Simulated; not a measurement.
# Si3W2: what a guessed cell relaxes into, part 2 of 3

The task: take a trial cell of Si3W2 to zero force and stress.

DFT PBE, scalar-relativistic, plane waves, PAW. Earlier steps stand in the parts before.

## 3. A loose first relaxation

input.yaml reads:

```yaml
crystal:
  lattice:
    - [6.98004795, 0.0, 0.0]
    - [0.0, 6.98004795, 0.0]
    - [0.0, 0.0, 6.98004795]
  atoms:
    - { symbol: Si, position: [0.26603731, 0.0, 0.0] }
    - { symbol: Si, position: [0.73396269, 0.0, 0.0] }
    - { symbol: Si, position: [0.0, 0.26603731, 0.0] }
    - { symbol: Si, position: [0.0, 0.73396269, 0.0] }
    - { symbol: Si, position: [0.0, 0.0, 0.26603731] }
    - { symbol: Si, position: [0.0, 0.0, 0.73396269] }
    - { symbol: W, position: [0.5, 0.0, 0.0] }
    - { symbol: W, position: [0.0, 0.5, 0.0] }
    - { symbol: W, position: [0.0, 0.0, 0.5] }
    - { symbol: W, position: [0.0, 0.0, 0.0] }
basis:
  ecutwfc: 420
kpoints:
  mp_grid: { grid: [4, 4, 4] }
hamiltonian:
  xc: pbe
scf:
  occupations: { method: gaussian, width: 0.1 }
  lower_state_search: "off"
output:
  forces: true
  stress: true
  eigenvalues: true
relax:
  adjacent_minimum: "off"
  f_tol: 0.04
  max_steps: 70
  cell: { stress_tol: 0.4 }
```

Run with:

```console
> dft run input.yaml --threads 1 --pin off --max-ram 2560MiB --backend cpu --events-out ev --progress --plain --runs-dir out
```

Output:

```text
Warning: RAYON_NUM_THREADS=1 ignored (pool sized by the plan → 1); use --threads N
Engine: dft, aarch64-unknown-linux-gnu
Pseudopotentials: kind: paw
Pseudopotential: Si, paw, valence charge 4, recommended cutoff 420 eV (normal), Si.paw
Pseudopotential: W, paw, valence charge 14, recommended cutoff 420 eV (normal), W.paw
Functional definition: PBE
  parameter kappa = 0.804
  parameter beta = 0.06672455060314922
  exchange = pbe_x(kappa = kappa, mu = beta*pi^2/3)
  correlation = pbe_c(beta = beta)
Crystal: 10 atoms, lattice volume = 340.075 Å³
Basis set: ecut = 420 eV, 6667 PW (Γ), exchange–correlation on 96×96×96 points (8 copies of the dense FFT grid, shifted against one another)
Bands: 50, of which v1, the nominal top of the filled ones, is band 40 counted from 1 (39 counted from 0)
Symmetry: 48 space group operations
Space group: Pm-3m (ITA 221), of the structure as read, at distance tolerance 7.0e-5 Å
k-points: 10 of 64
Non-local potential: Si, projectors of the file, l = 0: 2, l = 1: 2, l = 2: 2
Non-local potential: W, projectors of the file, l = 0: 3, l = 1: 2, l = 2: 2, l = 3: 1
PAW form: soft (Blöchl's): semilocal exchange-correlation on the pseudo side does not see the compensation charge
PAW one-centre angular grid: Si, 110 points (default); XC on 64 Gauss nodes
PAW one-centre angular grid: W, 590 points (default); XC on 64 Gauss nodes
Initial density: superposition of atomic densities (neutral atoms: chi_scale 0, normalization atom), corrected by the library's trained network
Initial wavefunctions: pseudopotential atomic-orbital guess
Functional: x = pbe(κ = 0.804, μ = 0.2195149727645171), c = pbe(β = 0.06672455060314922)
SCF iter   1: F=—  HF=-45253.917008 eV  |F-HF|=—  |Δ(HF+E_count)|=         —  Δρ=2.20e-2  dr2=1.77e0  ethr=1.77e-3  ⟨swp⟩=8.5  Hψ=2594  notcnv=0
preconditioner: auto → LDOS  [metal: Δε(μ)=0.021 eV  Ē_g=5.685 eV  σ=0.100 eV  W_gap=0.12  n_scr=56 (ndim 8)  ℏωp=14.0 eV  f_vac=0.344  D(μ)=14.14/eV (n_scr^D=122)  β→1.0]
SCF iter   2: F=—  HF=-45253.830895 eV  |F-HF|=—  |Δ(HF+E_count)|=   8.61e-2  Δρ=5.87e-3  dr2=1.18e-1  ethr=1.77e-3  ⟨swp⟩=3.0  Hψ=956  notcnv=0  defer=12
SCF iter   3: F=—  HF=-45253.834608 eV  |F-HF|=—  |Δ(HF+E_count)|=   3.71e-3  Δρ=1.72e-3  dr2=1.24e-2  ethr=1.48e-4  ⟨swp⟩=2.2  Hψ=746  notcnv=0  defer=11
SCF iter   4: F=—  HF=-45253.836743 eV  |F-HF|=—  |Δ(HF+E_count)|=   2.13e-3  Δρ=7.76e-4  dr2=2.14e-3  ethr=1.55e-5  ⟨swp⟩=2.1  Hψ=752  notcnv=0  defer=11
SCF iter   5: F=—  HF=-45253.836959 eV  |F-HF|=—  |Δ(HF+E_count)|=   2.16e-4  Δρ=3.33e-4  dr2=8.46e-4  ethr=2.67e-6  ⟨swp⟩=3.0  Hψ=957  notcnv=0  defer=11
SCF iter   6: F=—  HF=-45253.836857 eV  |F-HF|=—  |Δ(HF+E_count)|=   1.02e-4  Δρ=7.40e-5  dr2=1.85e-5  ethr=1.06e-6  ⟨swp⟩=2.0  Hψ=633  notcnv=0  defer=11
SCF iter   7: F=—  HF=-45253.838039 eV  |F-HF|=—  |Δ(HF+E_count)|=   1.18e-3  Δρ=1.74e-5  dr2=2.07e-6  ethr=2.32e-8  ⟨swp⟩=2.1  Hψ=819  notcnv=0  defer=11
SCF iter   8: F=—  HF=-45253.838039 eV  |F-HF|=—  |Δ(HF+E_count)|=   7.00e-7  Δρ=5.84e-6  dr2=1.91e-7  ethr=2.58e-9  ⟨swp⟩=2.0  Hψ=808  notcnv=0  defer=11
SCF iter   9: F=-45253.838039 eV  HF=-45253.838039 eV  |F-HF|=7.86e-9  |Δ(HF+E_count)|=   1.12e-8  Δρ=1.66e-6  dr2=2.48e-8  ethr=1.25e-10  ⟨swp⟩=13.6  Hψ=2370  notcnv=0
SCF 1 converged in 9 iterations: F = -45253.838039 eV  dr2 = 2.48e-8
relax step   1: F+E_penalty+E_count = -45253.83803935 eV  Δ(F+E_penalty+E_count) = +0.000e0 eV  max|allowed force component| = 1.879e1 eV/Å  Δτ_max = 0.0000 Å  P = +86.219 GPa  Ω = 340.075 Å³  (9 SCF iters, dr2 threshold 1.00e-7 eV, accepted)
Crystal: 10 atoms, lattice volume = 392.526 Å³
Basis set: ecut = 420 eV, 7689 PW (Γ), exchange–correlation on 96×96×96 points (8 copies of the dense FFT grid, shifted against one another)
Initial density: handed on by an earlier stage of this run
Initial wavefunctions: those handed on with the density
SCF iter   1: F=—  HF=-45283.692774 eV  |F-HF|=—  |Δ(HF+E_count)|=         —  Δρ=4.41e-2  dr2=1.79e1  ethr=3.10e-3  ⟨swp⟩=9.9  Hψ=2282  notcnv=0
preconditioner: auto → LDOS  [metal: Δε(μ)=0.011 eV  Ē_g=5.166 eV  σ=0.100 eV  W_gap=0.06  n_scr=56 (ndim 8)  ℏωp=13.0 eV  f_vac=0.414  D(μ)=10.90/eV (n_scr^D=80)  β→1.0]
SCF iter   2: F=—  HF=-45281.291143 eV  |F-HF|=—  |Δ(HF+E_count)|=    2.40e0  Δρ=2.48e-2  dr2=4.25e0  ethr=3.10e-3  ⟨swp⟩=3.3  Hψ=1313  notcnv=0  defer=10
SCF iter   3: F=—  HF=-45280.839079 eV  |F-HF|=—  |Δ(HF+E_count)|=   4.52e-1  Δρ=1.14e-2  dr2=1.23e0  ethr=3.10e-3  ⟨swp⟩=3.2  Hψ=990  notcnv=0  defer=7
SCF iter   4: F=—  HF=-45280.731336 eV  |F-HF|=—  |Δ(HF+E_count)|=   1.08e-1  Δρ=4.63e-3  dr2=2.07e-1  ethr=1.54e-3  ⟨swp⟩=1.6  Hψ=512  notcnv=0  defer=7
SCF iter   5: F=—  HF=-45280.701208 eV  |F-HF|=—  |Δ(HF+E_count)|=   3.01e-2  Δρ=1.38e-3  dr2=1.21e-2  ethr=2.58e-4  ⟨swp⟩=2.0  Hψ=698  notcnv=0  defer=7
SCF iter   6: F=—  HF=-45280.700752 eV  |F-HF|=—  |Δ(HF+E_count)|=   4.56e-4  Δρ=5.23e-4  dr2=2.25e-3  ethr=1.52e-5  ⟨swp⟩=2.3  Hψ=635  notcnv=0  defer=7
SCF iter   7: F=—  HF=-45280.700422 eV  |F-HF|=—  |Δ(HF+E_count)|=   3.30e-4  Δρ=1.07e-4  dr2=1.32e-4  ethr=2.81e-6  ⟨swp⟩=2.0  Hψ=823  notcnv=0  defer=7
SCF iter   8: F=—  HF=-45280.700211 eV  |F-HF|=—  |Δ(HF+E_count)|=   2.11e-4  Δρ=5.63e-5  dr2=2.55e-5  ethr=1.65e-7  ⟨swp⟩=2.9  Hψ=828  notcnv=0  defer=7
SCF iter   9: F=—  HF=-45280.700210 eV  |F-HF|=—  |Δ(HF+E_count)|=   1.24e-6  Δρ=1.19e-5  dr2=1.10e-6  ethr=3.18e-8  ⟨swp⟩=1.1  Hψ=494  notcnv=0  defer=7
SCF iter  10: F=-45280.700210 eV  HF=-45280.700210 eV  |F-HF|=4.92e-8  |Δ(HF+E_count)|=   1.77e-7  Δρ=3.59e-6  dr2=6.96e-8  ethr=1.25e-9  ⟨swp⟩=10.8  Hψ=2172  notcnv=0
SCF 2 converged in 10 iterations: F = -45280.700210 eV  dr2 = 6.96e-8
relax step   2: F+E_penalty+E_count = -45280.70021021 eV  Δ(F+E_penalty+E_count) = -2.686e1 eV  max|allowed force component| = 1.142e-1 eV/Å  Δτ_max = 0.0927 Å  P = +54.244 GPa  Ω = 392.526 Å³  energy of the carried Pulay correction = -7.972e-3 eV  (10 SCF iters, dr2 threshold 1.00e-6 eV, accepted)
Crystal: 10 atoms, lattice volume = 449.787 Å³
Basis set: ecut = 420 eV, 8733 PW (Γ), exchange–correlation on 96×96×96 points (8 copies of the dense FFT grid, shifted against one another)
SCF iter   1: F=—  HF=-45297.317259 eV  |F-HF|=—  |Δ(HF+E_count)|=         —  Δρ=1.62e-2  dr2=3.04e0  ethr=3.10e-3  ⟨swp⟩=9.0  Hψ=2057  notcnv=0
preconditioner: auto → LDOS  [metal: Δε(μ)=0.021 eV  Ē_g=4.417 eV  σ=0.100 eV  W_gap=0.12  n_scr=80 (ndim 8)  ℏωp=12.1 eV  f_vac=0.430  D(μ)=23.48/eV (n_scr^D=250)  β→1.0]
SCF iter   2: F=—  HF=-45296.641644 eV  |F-HF|=—  |Δ(HF+E_count)|=   6.76e-1  Δρ=8.80e-3  dr2=3.61e-1  ethr=3.10e-3  ⟨swp⟩=3.0  Hψ=953  notcnv=0  defer=5
SCF iter   3: F=—  HF=-45296.576177 eV  |F-HF|=—  |Δ(HF+E_count)|=   6.55e-2  Δρ=4.09e-3  dr2=1.85e-1  ethr=4.51e-4  ⟨swp⟩=2.0  Hψ=982  notcnv=0  defer=5
SCF iter   4: F=—  HF=-45296.554064 eV  |F-HF|=—  |Δ(HF+E_count)|=   2.21e-2  Δρ=1.93e-3  dr2=4.74e-2  ethr=2.31e-4  ⟨swp⟩=1.4  Hψ=526  notcnv=0  defer=3
SCF iter   5: F=—  HF=-45296.546416 eV  |F-HF|=—  |Δ(HF+E_count)|=   7.65e-3  Δρ=6.89e-4  dr2=3.94e-3  ethr=5.93e-5  ⟨swp⟩=2.0  Hψ=628  notcnv=0  defer=3
SCF iter   6: F=—  HF=-45296.545922 eV  |F-HF|=—  |Δ(HF+E_count)|=   4.94e-4  Δρ=1.56e-4  dr2=2.66e-4  ethr=4.93e-6  ⟨swp⟩=2.2  Hψ=758  notcnv=0  defer=3
SCF iter   7: F=—  HF=-45296.545726 eV  |F-HF|=—  |Δ(HF+E_count)|=   1.97e-4  Δρ=3.26e-5  dr2=6.22e-6  ethr=3.33e-7  ⟨swp⟩=2.1  Hψ=764  notcnv=0  defer=3
SCF iter   8: F=-45296.545733 eV  HF=-45296.545732 eV  |F-HF|=1.55e-7  |Δ(HF+E_count)|=   6.67e-6  Δρ=9.37e-6  dr2=6.84e-7  ethr=1.25e-9  ⟨swp⟩=10.4  Hψ=2511  notcnv=0
SCF 3 converged in 8 iterations: F = -45296.545733 eV  dr2 = 6.84e-7
relax step   3: F+E_penalty+E_count = -45296.54573260 eV  Δ(F+E_penalty+E_count) = -1.585e1 eV  max|allowed force component| = 7.408e-2 eV/Å  Δτ_max = 0.0006 Å  P = +35.903 GPa  Ω = 449.787 Å³  energy of the carried Pulay correction = -1.548e-2 eV  (8 SCF iters, dr2 threshold 1.00e-6 eV, accepted)
[... from here on, the SCF cycles and remarks between the steps are left out ...]
relax step   4: F+E_penalty+E_count = -45307.87936638 eV  Δ(F+E_penalty+E_count) = -1.133e1 eV  max|allowed force component| = 1.113e-1 eV/Å  Δτ_max = 0.0003 Å  P = +23.010 GPa  Ω = 512.415 Å³  energy of the carried Pulay correction = -2.256e-2 eV  (9 SCF iters, dr2 threshold 1.00e-6 eV, accepted)
relax step   5: F+E_penalty+E_count = -45315.54746584 eV  Δ(F+E_penalty+E_count) = -7.668e0 eV  max|allowed force component| = 1.738e-1 eV/Å  Δτ_max = 0.0021 Å  P = +13.626 GPa  Ω = 580.603 Å³  energy of the carried Pulay correction = -2.921e-2 eV  (9 SCF iters, dr2 threshold 1.00e-6 eV, accepted)
relax step   6: F+E_penalty+E_count = -45320.07871972 eV  Δ(F+E_penalty+E_count) = -4.531e0 eV  max|allowed force component| = 5.038e-2 eV/Å  Δτ_max = 0.0036 Å  P = +6.387 GPa  Ω = 654.586 Å³  energy of the carried Pulay correction = -3.543e-2 eV  (9 SCF iters, dr2 threshold 1.00e-6 eV, accepted)
relax step   7: F+E_penalty+E_count = -45321.72768560 eV  Δ(F+E_penalty+E_count) = -1.649e0 eV  max|allowed force component| = 7.449e-2 eV/Å  Δτ_max = 0.0031 Å  P = +0.494 GPa  Ω = 734.601 Å³  energy of the carried Pulay correction = -4.126e-2 eV  (10 SCF iters, dr2 threshold 1.00e-6 eV, accepted)
relax step   8: F+E_penalty+E_count = -45321.73922582 eV  Δ(F+E_penalty+E_count) = -1.154e-2 eV  max|allowed force component| = 4.230e-2 eV/Å  Δτ_max = 0.0006 Å  P = +0.007 GPa  Ω = 742.160 Å³  energy of the carried Pulay correction = -4.177e-2 eV  (6 SCF iters, dr2 threshold 6.09e-7 eV, accepted)
relax step   9: F+E_penalty+E_count = -45321.73933983 eV  Δ(F+E_penalty+E_count) = -1.140e-4 eV  max|allowed force component| = 1.786e-2 eV/Å  Δτ_max = 0.0005 Å  P = -0.002 GPa  Ω = 742.298 Å³  energy of the carried Pulay correction = -4.178e-2 eV  (5 SCF iters, dr2 threshold 1.12e-7 eV, accepted)
relax step  10: F+E_penalty+E_count = -45324.12956158 eV  Δ(F+E_penalty+E_count) = -2.390e0 eV  max|allowed force component| = 3.683e-2 eV/Å  Δτ_max = 0.0000 Å  P = +3.430 GPa  Ω = 742.298 Å³  stress off target by 3.43e0 GPa  SCF on the basis re-selected at this cell (its energy is not comparable with the rows above)  (9 SCF iters)
relax step  11: F+E_penalty+E_count = -45325.01218266 eV  Δ(F+E_penalty+E_count) = -8.826e-1 eV  max|allowed force component| = 2.764e-2 eV/Å  Δτ_max = 0.0002 Å  P = +1.183 GPa  Ω = 805.756 Å³  energy of the carried Pulay correction = -4.552e-3 eV  (9 SCF iters, dr2 threshold 1.00e-6 eV, accepted)
relax step  12: F+E_penalty+E_count = -45325.15378694 eV  Δ(F+E_penalty+E_count) = -1.416e-1 eV  max|allowed force component| = 4.173e-3 eV/Å  Δτ_max = 0.0007 Å  P = -0.309 GPa  Ω = 866.076 Å³  energy of the carried Pulay correction = -1.098e-2 eV  (9 SCF iters, dr2 threshold 1.00e-6 eV, accepted)
iter 1 solved again at ethr=7.79e-7 eV; its pass at ethr=3.10e-3 eV (dr2=6.23e-4 eV) is discarded
SCF iter   1: F=—  HF=-45325.159319 eV  |F-HF|=—  |Δ(HF+E_count)|=         —  Δρ=1.51e-4  dr2=1.91e-5  ethr=7.79e-7  ⟨swp⟩=4.1  Hψ=3447  notcnv=0
preconditioner: auto → LDOS  [insulator: Δε(μ)=0.155 eV  Ē_g=3.161 eV  σ=0.100 eV  W_gap=0.72  n_scr=80 (ndim 8)  ℏωp=8.7 eV  f_vac=0.539  D(μ)=33.21/eV (n_scr^D=250)  ε∞_Penn≈8.6  β→1.0]
SCF iter   2: F=—  HF=-45325.163009 eV  |F-HF|=—  |Δ(HF+E_count)|=   3.69e-3  Δρ=2.90e-5  dr2=9.37e-6  ethr=2.38e-8  ⟨swp⟩=3.6  Hψ=1119  notcnv=0
SCF iter   3: F=—  HF=-45325.163005 eV  |F-HF|=—  |Δ(HF+E_count)|=   4.71e-6  Δρ=1.55e-5  dr2=3.28e-6  ethr=1.17e-8  ⟨swp⟩=3.1  Hψ=1070  notcnv=0
SCF iter   4: F=—  HF=-45325.163341 eV  |F-HF|=—  |Δ(HF+E_count)|=   3.37e-4  Δρ=4.20e-6  dr2=1.61e-7  ethr=4.10e-9  ⟨swp⟩=2.0  Hψ=659  notcnv=0
SCF iter   5: F=—  HF=-45325.163341 eV  |F-HF|=—  |Δ(HF+E_count)|=   1.75e-7  Δρ=1.30e-6  dr2=3.70e-8  ethr=2.02e-10  ⟨swp⟩=2.4  Hψ=809  notcnv=0
SCF iter   6: F=—  HF=-45325.163341 eV  |F-HF|=—  |Δ(HF+E_count)|=   8.17e-9  Δρ=6.58e-7  dr2=1.06e-8  ethr=4.63e-11  ⟨swp⟩=2.0  Hψ=725  notcnv=0
SCF iter   7: F=-45325.163341 eV  HF=-45325.163341 eV  |F-HF|=1.71e-9  |Δ(HF+E_count)|=   1.56e-9  Δρ=2.76e-7  dr2=2.06e-9  ethr=8.00e-12  ⟨swp⟩=5.5  Hψ=1745  notcnv=0
SCF 13 converged in 7 iterations: F = -45325.163341 eV  dr2 = 2.06e-9
relax step  13: F+E_penalty+E_count = -45325.16334127 eV  Δ(F+E_penalty+E_count) = -9.554e-3 eV  max|allowed force component| = 3.853e-3 eV/Å  Δτ_max = 0.0000 Å  P = -0.311 GPa  Ω = 866.076 Å³  stress off target by 3.11e-1 GPa  SCF on the basis re-selected at this cell (its energy is not comparable with the rows above)  (7 SCF iters)
basis re-selected at this cell: Δ(F+E_penalty+E_count) = -9.554e-3 eV, ΔP = -0.003 GPa vs the last step (what re-selecting the basis moved, of the pressure what is left beyond the Pulay correction that the steps carried, after the strain that the cell walked since its last selection, with what the two solves' SCF thresholds leave and, on support functions, any second-order correction that the steps lacked; it is no measure of the basis error at this ecutwfc). This SCF's stress stands 3.11e-1 GPa from its target on what of the cell is left free (relax.cell.stress_tol is 4.00e-1 GPa) and its largest allowed force component is 3.85e-3 eV/Å (relax.f_tol is 4.00e-2 eV/Å): within both
SCF converged after 7 iterations
Free energy (F): -45325.163341 eV
Harris-Foulkes:  -45325.163341 eV  (|F-HF|=1.71e-9)
Internal energy: -45324.997452 eV  (E = F + TS)
E sigma→0 (E₀):  -45325.080397 eV
Entropy (-TS):   -0.165889 eV (-16.589 meV/atom)
Fermi energy:    -1.330385 eV
--- Per-component energies (eV) ---
  E_band       = -1726.669345
  E_kinetic    = 1997.619527
  E_local      = -12482.902273  (includes V_loc(G=0)·N_el)
  E_nonlocal   = 175.811440
  E_hartree    = 5144.237559
  E_xc         = -1368.401702
  E_vxc        = -1193.686229  (∫ρ·V_xc dr)
  E_paw        = -37324.769423  (= ΣΔE_a)
  E_vpaw       = -511.983661  (= ΣTr[D̂ρ^β])
  E_aug_tail   = -0.000201  (compensation charges beyond the density's cutoff)
  E_ewald      = -1466.592379
  E_smearing   = -0.165889  (= −TS)
  E_closure    = -0.000000  (closes the sum)
  Σ components = -45325.163341   (vs F -45325.163341, Δ=0.00e0)
--- Forces (eV/Å), atoms counted from 1 ---
  atom   1  Si    -0.00385288    -0.00000000    -0.00000000
  atom   2  Si     0.00385288     0.00000000     0.00000000
  atom   3  Si    -0.00000000    -0.00385288    -0.00000000
  atom   4  Si     0.00000000     0.00385288     0.00000000
  atom   5  Si     0.00000000     0.00000000    -0.00385288
  atom   6  Si    -0.00000000    -0.00000000     0.00385288
  atom   7  W     -0.00000000     0.00000000    -0.00000000
  atom   8  W     -0.00000000    -0.00000000     0.00000000
  atom   9  W     -0.00000000    -0.00000000     0.00000000
  atom  10  W      0.00000000    -0.00000000    -0.00000000
  max |Σ_I F_I| component: 1.56e-17 eV/Å
--- Stress (GPa, compression-positive) ---
       -0.311306       0.000000      -0.000000
        0.000000      -0.311306       0.000000
       -0.000000       0.000000      -0.311306
  P = ⅓ Tr σ = -0.3113 GPa (-3.113 kbar)
--- Band table (eV; the first three rows and the last of 10) ---
  k-point 0: bands = ["-75.1637", "-75.1637", "-75.1637", "-74.0441", "-39.7932", "-39.7932", "-39.7932", "-39.7932", "-39.7932", "-39.7932", "-38.5632", "-38.5632", "-38.5632", "-38.4396", "-38.4396", "-38.4396", "-9.7884", "-8.1446", "-8.1446", "-7.3668", "-7.3668", "-7.3668", "-5.3271", "-4.2326", "-4.2326", "-3.6764", "-3.6764", "-3.6764", "-1.9671", "-1.9671", "-1.9671", "-1.7567", "-1.7567", "-1.7567", "-1.5776", "-1.4604", "-1.4604", "-1.4252", "-1.4252", "-1.4252", "-1.2437", "-1.2437", "-1.2302", "-1.2302", "-1.2302", "-1.2054", "-0.5614", "-0.5614", "-0.5614", "0.1498"]
  k-point 1: bands = ["-75.1637", "-75.1637", "-75.1637", "-74.0441", "-39.7932", "-39.7932", "-39.7932", "-39.7932", "-39.7932", "-39.7932", "-38.5632", "-38.5632", "-38.5632", "-38.4396", "-38.4396", "-38.4396", "-9.7518", "-8.1747", "-8.1446", "-7.5154", "-7.3671", "-7.3671", "-5.1131", "-4.2326", "-4.0165", "-3.6763", "-3.6349", "-3.6349", "-2.1937", "-2.1937", "-2.1033", "-1.9671", "-1.7124", "-1.7124", "-1.5597", "-1.4804", "-1.4567", "-1.4249", "-1.4173", "-1.4173", "-1.2480", "-1.2461", "-1.2316", "-1.2306", "-1.2306", "-1.2125", "-0.5516", "-0.3080", "-0.3080", "-0.1931"]
  k-point 2: bands = ["-75.1637", "-75.1637", "-75.1637", "-74.0441", "-39.7932", "-39.7932", "-39.7932", "-39.7932", "-39.7932", "-39.7932", "-38.5632", "-38.5632", "-38.5632", "-38.4397", "-38.4396", "-38.4396", "-9.7120", "-8.2160", "-8.1446", "-7.6319", "-7.3675", "-7.3675", "-4.9646", "-4.2326", "-3.6761", "-3.5873", "-3.5873", "-3.5322", "-2.7061", "-2.3642", "-2.3642", "-1.9671", "-1.6997", "-1.6997", "-1.5345", "-1.5267", "-1.4528", "-1.4246", "-1.4133", "-1.4133", "-1.2542", "-1.2477", "-1.2329", "-1.2309", "-1.2309", "-1.2178", "-0.5420", "-0.3726", "-0.1199", "-0.1199"]
  k-point 9: bands = ["-75.1637", "-75.1637", "-75.1637", "-74.0441", "-39.7932", "-39.7932", "-39.7932", "-39.7932", "-39.7932", "-39.7932", "-38.5632", "-38.5632", "-38.5632", "-38.4397", "-38.4397", "-38.4397", "-9.5115", "-8.2165", "-8.2165", "-8.2165", "-7.3373", "-7.3373", "-3.5999", "-3.5999", "-3.5999", "-3.4777", "-3.4777", "-3.4777", "-3.0646", "-2.5917", "-2.5917", "-2.2072", "-2.2072", "-2.2072", "-1.9984", "-1.9984", "-1.9984", "-1.4733", "-1.4733", "-1.4733", "-1.2583", "-1.2312", "-1.2312", "-1.2312", "-1.2213", "-1.2213", "0.3268", "0.3268", "0.3268", "0.3925"]
--- Relaxed structure (11 steps of the walk, 11 accepted, 2 SCFs on fresh bases) ---
  F+E_penalty+E_count = -45325.16334127 eV   max|allowed force component| = 3.853e-3 eV/Å   (the final SCF, on the basis selected at the relaxed cell)
  cell:  # Å, volume = 866.0757 Å³
    - [9.532027512715443, -1.251252610744082e-32, 1.2839532962581612e-34]
    - [-8.660666218666351e-33, 9.532027512715443, 6.419766481290786e-35]
    - [7.703719777548945e-34, 6.419766481290786e-35, 9.532027512715443]
  atoms:
    - { symbol: Si, position: [0.2516862000776248, -3.2619038988400233e-20, -5.43650649806641e-21] }
    - { symbol: Si, position: [0.7483137999223755, -3.2619038988400017e-20, -5.436506498066869e-21] }
    - { symbol: Si, position: [-5.2811777409792467e-20, 0.2516862000776248, -5.436506498066712e-21] }
    - { symbol: Si, position: [-5.281177740979249e-20, 0.7483137999223755, -5.436506498066697e-21] }
    - { symbol: Si, position: [-5.2811777409791967e-20, -3.261903898840056e-20, 0.2516862000776248] }
    - { symbol: Si, position: [-5.281177740979232e-20, -3.2619038988400655e-20, 0.7483137999223755] }
    - { symbol: W, position: [0.5, -3.2619038988401184e-20, -5.436506498066667e-21] }
    - { symbol: W, position: [-5.2811777409790204e-20, 0.5, -5.436506498066636e-21] }
    - { symbol: W, position: [-5.281177740978931e-20, -3.261903898840135e-20, 0.5] }
    - { symbol: W, position: [-5.2811777409792527e-20, -3.26190389883999e-20, -5.436506498066863e-21] }
```

It took 3 min on 1 thread of Arm Neoverse V2, shared host; peak memory 0.91 GiB.

Step by step:

| step | E - E(step 1) (eV/cell) | largest force component (eV/Å) | pressure (GPa) | volume (Å³) |
| --- | --- | --- | --- | --- |
| 1 | 0.0000 | 18.7910 | 86.22 | 340.08 |
| 2 | -26.8622 | 0.1142 | 54.24 | 392.53 |
| 3 | -42.7077 | 0.0741 | 35.90 | 449.79 |
| 4 | -54.0413 | 0.1113 | 23.01 | 512.42 |
| 5 | -61.7094 | 0.1738 | 13.63 | 580.60 |
| 6 | -66.2407 | 0.0504 | 6.39 | 654.59 |
| 7 | -67.8896 | 0.0745 | 0.49 | 734.60 |
| 8 | -67.9012 | 0.0423 | 0.01 | 742.16 |
| 9 | -67.9013 | 0.0179 | 0.00 | 742.30 |
| 10 | -70.2915 | 0.0368 | 3.43 | 742.30 |
| 11 | -71.1741 | 0.0276 | 1.18 | 805.76 |
| 12 | -71.3157 | 0.0042 | -0.31 | 866.08 |
| 13 | -71.3253 | 0.0039 | -0.31 | 866.08 |

Step 1 is the start. Steps 10, 13 each repeat the geometry before them on a plane-wave basis chosen anew, so the energy can jump there without any move.

|  | before | after | change |
| --- | --- | --- | --- |
| a (Å) | 6.980 | 9.532 | +36.6 % |
| b (Å) | 6.980 | 9.532 | +36.6 % |
| c (Å) | 6.980 | 9.532 | +36.6 % |
| volume (Å³/atom) | 34.01 | 86.61 | +154.7 % |
| shortest distance (Å) | 1.633 | 2.367 | +44.9 % |
| space group (0.01 Å) | Pm-3m | Pm-3m | same |

The run keeps the 48 symmetry operations of the start, so it could not have lowered the symmetry.

(Continued in part 3 of 3.)
